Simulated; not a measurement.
**TaBr2: a trial structure relaxed**

Where does this trial cell of TaBr2 go when cell and atoms are let free?

Method: DFT PBE, scalar-relativistic, plane waves, PAW.

1 further run of the same task is left out (it didn't finish).

### 1 The system as given

Symmetry: Fm-3m, No. 225, cubic system. The conventional cell has a = 6.514 Å, b = 6.514 Å, c = 6.514 Å, α = 90.00°, β = 90.00°, γ = 90.00°. Ta (site symmetry m-3m) has 8 Br at 2.82 Å as nearest neighbours. Br (site symmetry -43m) has 4 Ta at 2.82 Å as nearest neighbours.

As a file:

```
Ta Br
1.0
     0.00000    3.25715    3.25715
     3.25715    0.00000    3.25715
     3.25715    3.25715    0.00000
Ta Br
1 2
Direct
  0.00000 0.00000 0.00000
  0.25000 0.25000 0.25000
  0.75000 0.75000 0.75000
```

Recipe of the guess: species swapped into a database cell of NbH2 (Fm-3m, No. 225), with Ta on the Nb sites and Br on the H sites. Its size is a rough estimate.

### 2 A first look at the guess

Contents of input.yaml:

```yaml
crystal:
  lattice:
    - [0.0, 3.25714654, 3.25714654]
    - [3.25714654, 0.0, 3.25714654]
    - [3.25714654, 3.25714654, 0.0]
  atoms:
    - { symbol: Ta, position: [0.0, 0.0, 0.0] }
    - { symbol: Br, position: [0.25, 0.25, 0.25] }
    - { symbol: Br, position: [0.75, 0.75, 0.75] }
basis:
  ecutwfc: 420
kpoints:
  mp_grid: { grid: [4, 4, 4] }
hamiltonian:
  xc: pbe
scf:
  occupations: { method: gaussian, width: 0.1 }
  lower_state_search: "off"
output:
  forces: true
  stress: true
  eigenvalues: true
```

Started as:

```console
dft run input.yaml --threads 1 --pin off --max-ram 2560MiB --backend cpu --events-out ev --progress --plain --runs-dir out
```

Log (excerpt; [...] marks lines left out):

```text
Warning: RAYON_NUM_THREADS=1 ignored (pool sized by the plan → 1); use --threads N
[...]
Pseudopotentials: kind: paw
Pseudopotential: Ta, paw, valence charge 13, recommended cutoff 420 eV (normal), Ta.paw
Pseudopotential: Br, paw, valence charge 7, recommended cutoff 420 eV (normal), Br.paw
Functional definition: PBE
[...]
Crystal: 3 atoms, lattice volume = 69.110 Å³
Basis set: ecut = 420 eV, 1363 PW (Γ), exchange–correlation on 64×64×64 points (8 copies of the dense FFT grid, shifted against one another)
Bands: 18, of which v1, the nominal top of the filled ones, is band 14 counted from 1 (13 counted from 0)
Symmetry: 48 space group operations
Space group: Fm-3m (ITA 225), of the structure as read, at distance tolerance 4.1e-5 Å
k-points: 8 of 64
[...]
SCF iter   1: F=—  HF=-15497.710259 eV  |F-HF|=—  |Δ(HF+E_count)|=         —  Δρ=7.60e-3  dr2=1.40e-2  ethr=1.77e-3  ⟨swp⟩=6.0  Hψ=789  notcnv=0
[...]
SCF iter   7: F=-15497.713100 eV  HF=-15497.713100 eV  |F-HF|=9.24e-10  |Δ(HF+E_count)|=   1.68e-7  Δρ=4.78e-6  dr2=2.10e-8  ethr=3.70e-10  ⟨swp⟩=4.0  Hψ=644  notcnv=0
[...]
SCF converged after 7 iterations
Free energy (F): -15497.713100 eV
[...]
E sigma→0 (E₀):  -15497.700029 eV
Entropy (-TS):   -0.026142 eV (-8.714 meV/atom)
Fermi energy:    10.801225 eV
[...]
--- Forces (eV/Å), atoms counted from 1 ---
  atom   1  Ta    -0.00000000     0.00000000    -0.00000000
  atom   2  Br     0.00000000    -0.00000000     0.00000000
  atom   3  Br     0.00000000     0.00000000     0.00000000
[...]
--- Stress (GPa, compression-positive) ---
       -2.461312       0.000000       0.000000
       -0.000000      -2.461312       0.000000
       -0.000000       0.000000      -2.461312
  P = ⅓ Tr σ = -2.4613 GPa (-24.613 kbar)
--- Band table (eV; the first three rows and the last of 8) ---
  k-point 0: bands = ["-58.0750", "-24.5737", "-24.5737", "-24.5737", "-7.5192", "-5.4236", "3.7326", "3.7326", "3.7326", "7.1053", "7.1053", "7.1053", "10.0758", "10.0758", "11.4905", "13.9321", "13.9321", "13.9321"]
[...]
```

It took 0.9 s on 1 thread of Arm Neoverse V2, shared host; peak memory 0.29 GiB.

From the probe: pressure -2.5 GPa, largest force 0.00 eV/Å, gap on this mesh none (metal). The coarse relaxation is skipped.

### 3 Spin check on a coarse mesh

input.yaml, as its differences from that of step 2:

```diff
@@ -6,3 +6,3 @@
   atoms:
-    - { symbol: Ta, position: [0.0, 0.0, 0.0] }
+    - { symbol: Ta, position: [0.0, 0.0, 0.0], spin: 1.0 }
     - { symbol: Br, position: [0.25, 0.25, 0.25] }
@@ -22 +22,4 @@
   eigenvalues: true
+  populations: true
+magnetization:
+  spin_polarized: true
```

Started as:

```console
dft run input.yaml --threads 1 --pin off --max-ram 2560MiB --backend cpu --events-out ev --progress --plain --runs-dir out
```

Log (excerpt; [...] marks lines left out):

```text
[...]
SCF converged after 13 iterations
Magnetization: 1.0000 μB (14.0000 up, 13.0000 down)
Absolute magnetization: 1.0791 μB (∫|ρ↑−ρ↓|, with the PAW one-centre terms)
Spin contamination: 0.0117 ħ² per cell (⟨S²⟩ above its minimum at these occupations)
Per-site moments (μB) at R_I (Å): [(0.6830317704681675, 1.1635683045890421), (-0.008319151166978863, 1.1635683045890424), (-0.008319151166979039, 1.1635683045890421)]
Free energy (F): -15497.790891 eV
[...]
E sigma→0 (E₀):  -15497.783730 eV
Entropy (-TS):   -0.014323 eV (-4.774 meV/atom)
Fermi energy:    10.990595 eV
[...]
--- Forces (eV/Å), atoms counted from 1 ---
  atom   1  Ta    -0.00000000    -0.00000000     0.00000000
  atom   2  Br     0.00000000    -0.00000000    -0.00000000
  atom   3  Br     0.00000000    -0.00000000     0.00000000
[...]
--- Stress (GPa, compression-positive) ---
       -1.781312      -0.000000      -0.000000
        0.000000      -1.781312      -0.000000
        0.000000      -0.000000      -1.781312
  P = ⅓ Tr σ = -1.7813 GPa (-17.813 kbar)
--- Band table (eV; the first three rows and the last of 16) ---
  k-point 0 ↑: bands = ["-58.1923", "-24.7554", "-24.7554", "-24.7554", "-7.5207", "-5.4080", "3.7018", "3.7018", "3.7018", "7.1066", "7.1066", "7.1066", "9.7235", "9.7235", "11.2977", "13.8077", "13.8077", "13.8077"]
[...]
--- Löwdin populations: 3 sites ---
  site symbol       q [e]    m [muB]
     0     Ta     12.8081     1.0286
     1     Br      6.9841    -0.0211
     2     Br      6.9841    -0.0211
  spilling = 0.008289 (of n_electrons = 27.000000)
```

Run time: 2.4 s. Hardware: 1 thread of Arm Neoverse V2, shared host; peak memory 0.3 GiB.

By site:

| atom | moment in the atom's sphere (μB) | Löwdin electrons |
| --- | --- | --- |
| Ta1 | 0.68 | 12.81 |
| Br2 | -0.01 | 6.98 |
| Br3 | -0.01 | 6.98 |

The Löwdin counts miss 0.22 of the 27 electrons, which the atomic orbitals do not span, so they are no charges.

The same cell is solved with trial moments on Ta. The largest site moment that stays is 0.68 μB and the cell's total 1.00 μB. The workflow keeps spin only above 0.25 μB on a site, so spin is kept from here on.

(Continued in part 2 of 2.)
